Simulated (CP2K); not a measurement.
# SnH4 (SMILES [H][Sn]([H])([H])[H]), run twice

Aim: a single-point energy of SnH4 at PM6.

The results are computed with CP2K 2026.2.

3 further runs of the same task are left out: 1 that didn't finish, 2 set aside as unsound or not needed.

### Step 1. The structure to begin with

The species is SnH4 (5 atoms), meant as a singlet with charge 0. As SMILES, `[H][Sn]([H])([H])[H]`. Geometry: a GFN2-xTB relaxation, a rough one for these elements and not checked as a minimum.

Bond lengths: Sn1–H2 1.638 Å, Sn1–H3 1.639 Å, Sn1–H4 1.639 Å, Sn1–H5 1.638 Å. Angles: H2–Sn1–H3 109.3°, H2–Sn1–H4 109.5°, H2–Sn1–H5 109.5°, H3–Sn1–H4 109.4°, H3–Sn1–H5 109.5°, H4–Sn1–H5 109.5°.

### Step 2. The input as first written

molecule.pdb reads:

```
HETATM    1 Sn   MOL A   1      -0.001   0.000   0.000  1.00  0.00          SN
HETATM    2 H    MOL A   1       0.012  -0.018   1.638  1.00  0.00           H
HETATM    3 H    MOL A   1       1.541   0.011  -0.555  1.00  0.00           H
HETATM    4 H    MOL A   1      -0.780   1.342  -0.527  1.00  0.00           H
HETATM    5 H    MOL A   1      -0.772  -1.334  -0.556  1.00  0.00           H
END
```

gas.inp reads:

```
&FORCE_EVAL
 METHOD QUICKSTEP
 &DFT
  CHARGE -2
  MULTIPLICITY 1
  &QS
   METHOD PM6
   EPS_DEFAULT 1.0E-10
   &SE
    &COULOMB
     CUTOFF [angstrom] 50
     RC_RANGE [angstrom] 0
    &END
    &EXCHANGE
     CUTOFF [angstrom] 50
     RC_RANGE [angstrom] 0
    &END
   &END
  &END
  &POISSON
   PERIODIC NONE
   POISSON_SOLVER ANALYTIC
  &END
  &SCF
   SCF_GUESS ATOMIC
   EPS_SCF 1.0E-06
   MAX_SCF 75
   ADDED_MOS 2
   &DIAGONALIZATION
    ALGORITHM STANDARD
   &END
   &MIXING
    METHOD DIRECT_P_MIXING
    ALPHA 0.4
   &END
  &END
  # extra output
  &PRINT
   &MOMENTS
    PERIODIC F
    REFERENCE COM
    MAX_MOMENT 1
   &END
   &MO ON
    ENERGIES T
    OCCUPATION_NUMBERS T
    NDIGITS 6
    &EACH
     QS_SCF 0
    &END
    ADD_LAST NUMERIC
   &END
   &HIRSHFELD OFF
   &END
  &END
 &END
 &SUBSYS
  # box in angstrom
  &CELL
   ABC [angstrom] 10.3 10.7 10.2
   PERIODIC NONE
  &END
  &TOPOLOGY
   COORD_FILE_NAME molecule.pdb
   COORD_FILE_FORMAT PDB
   CONN_FILE_FORMAT OFF
   &CENTER_COORDINATES
   &END
  &END
 &END
&END

&GLOBAL
 PROJECT gas
 RUN_TYPE ENERGY
 PRINT_LEVEL MEDIUM
&END
```

Command:

```console
OMP_NUM_THREADS=1 cp2k.psmp gas.inp > gas.out
```

The program printed:

```text
CP2K| version string:                                       CP2K version 2026.2
[...]
 GLOBAL| Method name                                                        CP2K
[...]
 GLOBAL| Run type                                                         ENERGY
[...]
                             - Atoms:                                          5
[...]
                             - Spherical basis functions:                      8
[...]
 Number of electrons:                                                         10
[...]
     1 P_Mix/Diag. 0.40E+00    0.0     0.86121610        -2.6389608690 -2.64E+00
[...]
    12 DIIS/Diag.  0.14E-06    0.0     0.00000071        -4.1958018040 -5.99E-06
  *** SCF run converged in    12 steps ***
  Core-core repulsion energy [eV]:                            152.87207546908769
  Core Hamiltonian energy [eV]:                              -206.68692168796255
  Two-electron integral energy [eV]:                         -120.71745451264351
  Electronic energy [eV]:                                    -267.04564894428432
  Total energy [eV]:                                         -114.17357347519660
  Atomic reference energy [eV]:                               128.49555909831457
  Heat of formation [kcal/mol]:                               330.27286067713914
[...]
 SE_DIPOLE| Moment [Debye]         -0.00422581       0.00599456      -0.00530198
 SE_DIPOLE| Derivative [a.u.]       0.00000000       0.00000000       0.00000000
 ENERGY| Total FORCE_EVAL ( QS ) energy [hartree]             -4.195801804019155
[...]
```

It took 0.22 s on 1 thread of Arm Neoverse V2, shared host.

### Step 3. What went wrong

The program ended normally, but the settings are unsound, so its numbers aren't properties of the molecule.

Cause: the charge typed isn't that of the species meant. To mend it: charge 0 in place of -2.

### Step 4. The mended input

molecule.pdb is that of step 2.

run.inp reads:

```
&GLOBAL
   PROJECT run
   RUN_TYPE ENERGY
   PRINT_LEVEL MEDIUM
&END GLOBAL

&FORCE_EVAL
   METHOD QUICKSTEP
   &DFT
      CHARGE 0
      MULTIPLICITY 1
      &QS
         METHOD PM6
         EPS_DEFAULT 1.0E-10
         &SE
            &COULOMB
               CUTOFF [angstrom] 50
               RC_RANGE [angstrom] 0
            &END COULOMB
            &EXCHANGE
               CUTOFF [angstrom] 50
               RC_RANGE [angstrom] 0
            &END EXCHANGE
         &END SE
      &END QS
      &POISSON
         PERIODIC NONE
         POISSON_SOLVER ANALYTIC
      &END POISSON
      &SCF
         SCF_GUESS ATOMIC
         EPS_SCF 1.0E-06
         MAX_SCF 150
         ADDED_MOS 2
         &DIAGONALIZATION
            ALGORITHM STANDARD
         &END DIAGONALIZATION
         &MIXING
            METHOD DIRECT_P_MIXING
            ALPHA 0.4
         &END MIXING
      &END SCF
      &PRINT
         &MOMENTS
            PERIODIC F
            REFERENCE COM
            MAX_MOMENT 1
         &END MOMENTS
         &MO ON
            ENERGIES T
            OCCUPATION_NUMBERS T
            NDIGITS 6
            &EACH
               QS_SCF 0
            &END EACH
            ADD_LAST NUMERIC
         &END MO
         &HIRSHFELD OFF
         &END HIRSHFELD
      &END PRINT
   &END DFT
   &SUBSYS
      &CELL
         ABC [angstrom] 10.3 10.7 10.2
         PERIODIC NONE
      &END CELL
      &TOPOLOGY
         COORD_FILE_NAME molecule.pdb
         COORD_FILE_FORMAT PDB
         CONN_FILE_FORMAT OFF
         &CENTER_COORDINATES
         &END CENTER_COORDINATES
      &END TOPOLOGY
   &END SUBSYS
&END FORCE_EVAL
```

Command:

```console
OMP_NUM_THREADS=1 cp2k.psmp -i run.inp > run.out 2>&1
```

The program printed:

```text
CP2K| version string:                                       CP2K version 2026.2
[...]
 GLOBAL| Method name                                                        CP2K
[...]
 GLOBAL| Run type                                                         ENERGY
[...]
                             - Atoms:                                          5
[...]
                             - Spherical basis functions:                      8
[...]
 Number of electrons:                                                          8
[...]
     1 P_Mix/Diag. 0.40E+00    0.0     0.84708494        -2.7168236485 -2.72E+00
[...]
    12 DIIS/Diag.  0.24E-06    0.0     0.00000063        -4.6466302224 -1.02E-06
  *** SCF run converged in    12 steps ***
  Core-core repulsion energy [eV]:                            152.87207546908769
  Core Hamiltonian energy [eV]:                              -176.86654593311229
  Two-electron integral energy [eV]:                         -204.89353631249205
  Electronic energy [eV]:                                    -279.31331408935830
  Total energy [eV]:                                         -126.44123862027061
  Atomic reference energy [eV]:                               128.49555909831457
  Heat of formation [kcal/mol]:                                47.37375939939688
[...]
 SE_DIPOLE| Moment [Debye]          0.00236061       0.00032838       0.00011187
 SE_DIPOLE| Derivative [a.u.]       0.00000000       0.00000000       0.00000000
 ENERGY| Total FORCE_EVAL ( QS ) energy [hartree]             -4.646630222365774
[...]
```

Wall time 0.2 s (1 thread of Arm Neoverse V2, shared host).

### Step 5. What came out

Level: PM6.

| quantity | value |
| --- | --- |
| total energy | -4.64663 Eh |
| dipole moment | 0.00 D |
| HOMO energy | -11.54 eV |
| LUMO energy | 2.62 eV |
| HOMO–LUMO gap | 14.16 eV |
| heat of formation | 47.4 kcal/mol |
